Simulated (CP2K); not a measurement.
# C2H10SiSn (SMILES C[SiH2][CH2][SnH3]): AM1

Aim: the vertical electron affinity of C2H10SiSn at AM1, from 2 runs. 

The results are computed with CP2K 2026.2.

3 further runs of the same task are left out: 1 that didn't finish, 2 set aside as unsound or not needed.

### 1 The system as given

C2H10SiSn: 14 atoms, total charge 0, spin state singlet. SMILES: `C[SiH2][CH2][SnH3]`. The shape comes from a force field and isn't a relaxed structure. This is one conformer, not always the lowest.

Bond lengths: C1–Si2 1.860 Å, Si2–C3 1.856 Å, C3–Sn4 2.235 Å, C1–H5 1.139 Å, C1–H6 1.054 Å, C1–H7 1.151 Å, Si2–H8 1.441 Å, Si2–H9 1.502 Å, C3–H10 1.086 Å, C3–H11 1.084 Å, Sn4–H12 1.786 Å, Sn4–H13 1.692 Å, Sn4–H14 1.694 Å. Some angles: C1–Si2–C3 109.1°, Si2–C3–Sn4 109.3°, C1–Si2–H8 109.8°, C1–Si2–H9 107.9°, C3–Si2–H8 108.1°, C3–Si2–H9 110.8°, Si2–C1–H5 108.8°, Si2–C1–H6 114.1°, Si2–C1–H7 108.5°, Si2–C3–H10 110.3°.

### 2 The energy at AM1

calc.inp reads:

```
&GLOBAL
  PROJECT_NAME calc
  RUN_TYPE ENERGY
  PRINT_LEVEL MEDIUM
&END GLOBAL

&FORCE_EVAL
  METHOD Quickstep
  &DFT
    CHARGE 0
    MULTIPLICITY 1
    &QS
      METHOD AM1
      EPS_DEFAULT 1.0E-10
      &SE
        &COULOMB
          CUTOFF [angstrom] 50
          RC_RANGE [angstrom] 0
        &END COULOMB
        &EXCHANGE
          CUTOFF [angstrom] 50
          RC_RANGE [angstrom] 0
        &END EXCHANGE
      &END SE
    &END QS
    &POISSON
      PERIODIC NONE
      POISSON_SOLVER ANALYTIC
    &END POISSON
    &SCF
      SCF_GUESS ATOMIC
      EPS_SCF 1.0E-07
      MAX_SCF 50
      &OT ON
        MINIMIZER DIIS
        PRECONDITIONER FULL_ALL
      &END OT
      &OUTER_SCF
        EPS_SCF 1.0E-07
        MAX_SCF 8
      &END OUTER_SCF
    &END SCF
    &PRINT
      &MOMENTS
        PERIODIC F
        REFERENCE COM
        MAX_MOMENT 1
      &END MOMENTS
      &MO_CUBES
        NLUMO 5
        NHOMO -1
        WRITE_CUBE F
      &END MO_CUBES
      &HIRSHFELD OFF
      &END HIRSHFELD
    &END PRINT
  &END DFT
  &SUBSYS
    &CELL
      ABC [angstrom] 13 13.5 11.7
      PERIODIC NONE
    &END CELL
    &COORD
      SCALED T
      C    0.48107692   0.64151481   0.51266667
      Si   0.40276154   0.52649259   0.50273504
      C    0.47650000   0.43119630   0.42295726
      Sn   0.61960000   0.39407037   0.51983761
      H    0.49765385   0.66950741   0.42272650
      H    0.54871538   0.63389259   0.56152991
      H    0.43183846   0.70227037   0.55474359
      H    0.30933077   0.54627037   0.44058120
      H    0.38010000   0.49214444   0.62223932
      H    0.43131538   0.36392222   0.41447863
      H    0.50104615   0.46052222   0.34111966
      H    0.57885385   0.35621852   0.65888034
      H    0.69066923   0.49882593   0.52841026
      H    0.67712308   0.29772963   0.45264957
    &END COORD
  &END SUBSYS
&END FORCE_EVAL
```

Run with:

```bash
$ OMP_NUM_THREADS=1 cp2k.psmp -i calc.inp -o calc.out
```

Log, cut to the lines that bear on the results:

```text
CP2K| version string:                                       CP2K version 2026.2
[...]
 GLOBAL| Method name                                                        CP2K
[...]
 GLOBAL| Run type                                                         ENERGY
[...]
                             - Atoms:                                         14
[...]
                             - Spherical basis functions:                     26
[...]
 Number of electrons:                                                         26
[...]
     1 OT DIIS     0.15E+00    0.0     0.26879012       -15.9733447450 -1.60E+01
[...]
     7 OT DIIS     0.15E+00    0.0     0.00000003       -20.5609758987 -7.46E-13
  *** SCF run converged in     7 steps ***
  Core-core repulsion energy [eV]:                           1514.63538631839310
  Core Hamiltonian energy [eV]:                              -813.21785309207348
  Two-electron integral energy [eV]:                        -2521.82028174347261
  Electronic energy [eV]:                                   -2074.12799396380979
  Total energy [eV]:                                         -559.49260764541668
  Atomic reference energy [eV]:                               560.53202313753513
  Heat of formation [kcal/mol]:                                23.96949257231365
[...]
 SE_DIPOLE| Moment [Debye]         -0.31414469      -0.03040287       0.21224977
 SE_DIPOLE| Derivative [a.u.]       0.00000000       0.00000000       0.00000000
 *** WARNING in qs_scf_post_se.F:140 :: Printing of MO cube files not ***
 *** implemented for Semi-Empirical method.                           ***
 ENERGY| Total FORCE_EVAL ( QS ) energy [hartree]            -20.560975898717949
[...]
```

It took 0.77 s on 1 thread of Arm Neoverse V1, shared host.

### 3 The doublet anion at the same level

qs.inp reads:

```
&GLOBAL
   PROJECT_NAME qs
   RUN_TYPE ENERGY
   PRINT_LEVEL MEDIUM
&END
&FORCE_EVAL
   METHOD QUICKSTEP
   &DFT
      CHARGE -1
      MULTIPLICITY 2
      UKS T
      &QS
         METHOD AM1
         EPS_DEFAULT 1.0E-10
         &SE
            &COULOMB
               CUTOFF [angstrom] 50
               RC_RANGE [angstrom] 0
            &END
            &EXCHANGE
               CUTOFF [angstrom] 50
               RC_RANGE [angstrom] 0
            &END
         &END
      &END
      &POISSON
         PERIODIC NONE
         POISSON_SOLVER ANALYTIC
      &END
      &SCF
         SCF_GUESS ATOMIC
         EPS_SCF 1.0E-07
         MAX_SCF 80
         ADDED_MOS 8
         &DIAGONALIZATION
            ALGORITHM STANDARD
         &END
         &MIXING
            METHOD DIRECT_P_MIXING
            ALPHA 0.4
         &END
      &END
      &PRINT
         &MOMENTS
            PERIODIC F
            REFERENCE COM
            MAX_MOMENT 1
         &END
         &MO ON
            ENERGIES T
            OCCUPATION_NUMBERS T
            NDIGITS 6
            &EACH
               QS_SCF 0
            &END
            ADD_LAST NUMERIC
         &END
         &HIRSHFELD OFF
         &END
      &END
   &END
   &SUBSYS
      &CELL
         ABC 13 13.5 11.7
         PERIODIC NONE
      &END
      &COORD
         SCALED T
         C    0.48107692   0.64151481   0.51266667
         Si   0.40276154   0.52649259   0.50273504
         C    0.47650000   0.43119630   0.42295726
         Sn   0.61960000   0.39407037   0.51983761
         H    0.49765385   0.66950741   0.42272650
         H    0.54871538   0.63389259   0.56152991
         H    0.43183846   0.70227037   0.55474359
         H    0.30933077   0.54627037   0.44058120
         H    0.38010000   0.49214444   0.62223932
         H    0.43131538   0.36392222   0.41447863
         H    0.50104615   0.46052222   0.34111966
         H    0.57885385   0.35621852   0.65888034
         H    0.69066923   0.49882593   0.52841026
         H    0.67712308   0.29772963   0.45264957
      &END
   &END
&END
```

Run with:

```bash
$ OMP_NUM_THREADS=1 cp2k.psmp -i qs.inp -o qs.out
```

Log, cut to the lines that bear on the results:

```text
CP2K| version string:                                       CP2K version 2026.2
[...]
 GLOBAL| Method name                                                        CP2K
[...]
 GLOBAL| Run type                                                         ENERGY
[...]
                             - Atoms:                                         14
[...]
                             - Spherical basis functions:                     26
[...]
 Number of electrons:                                                         14
[...]
     1 P_Mix/Diag. 0.40E+00    0.0     0.46770307       -14.3945586389 -1.44E+01
[...]
    43 DIIS/Diag.  0.69E-07    0.0     0.00000009       -20.5815999268 -1.46E-13
  *** SCF run converged in    43 steps ***
  Core-core repulsion energy [eV]:                           1514.63538631839310
  Core Hamiltonian energy [eV]:                              -825.68188776716863
  Two-electron integral energy [eV]:                        -2498.01462908135636
  Electronic energy [eV]:                                   -2074.68920230784670
  Total energy [eV]:                                         -560.05381598945371
  Atomic reference energy [eV]:                               560.53202313753513
  Heat of formation [kcal/mol]:                                11.02771968561277
[...]
 SE_DIPOLE| Moment [Debye]          1.19181478      -1.74329383       0.49668159
 SE_DIPOLE| Derivative [a.u.]       0.00000000       0.00000000       0.00000000
 ENERGY| Total FORCE_EVAL ( QS ) energy [hartree]            -20.581599926771627
[...]
```

Wall time 0.42 s (1 thread of Arm Neoverse V1, shared host).

### 4 Outcome

Level: AM1.

| quantity | value |
| --- | --- |
| singlet C2H10SiSn: total energy | -20.56098 Eh |
| singlet C2H10SiSn: dipole moment | 0.38 D |
| singlet C2H10SiSn: heat of formation | 24.0 kcal/mol |
| doublet anion: total energy | -20.58160 Eh |
| doublet anion: HOMO energy (highest over α and β) | -1.02 eV |
| doublet anion: LUMO energy (lowest over α and β) | 5.56 eV |
| doublet anion: heat of formation | 11.0 kcal/mol |
| vertical electron affinity (to the doublet anion) | 0.561 eV |

In words: At fixed nuclei the extra electron is bound by 0.56 eV (12.9 kcal/mol). A minimal valence basis can't be trusted even for the sign of an electron affinity.
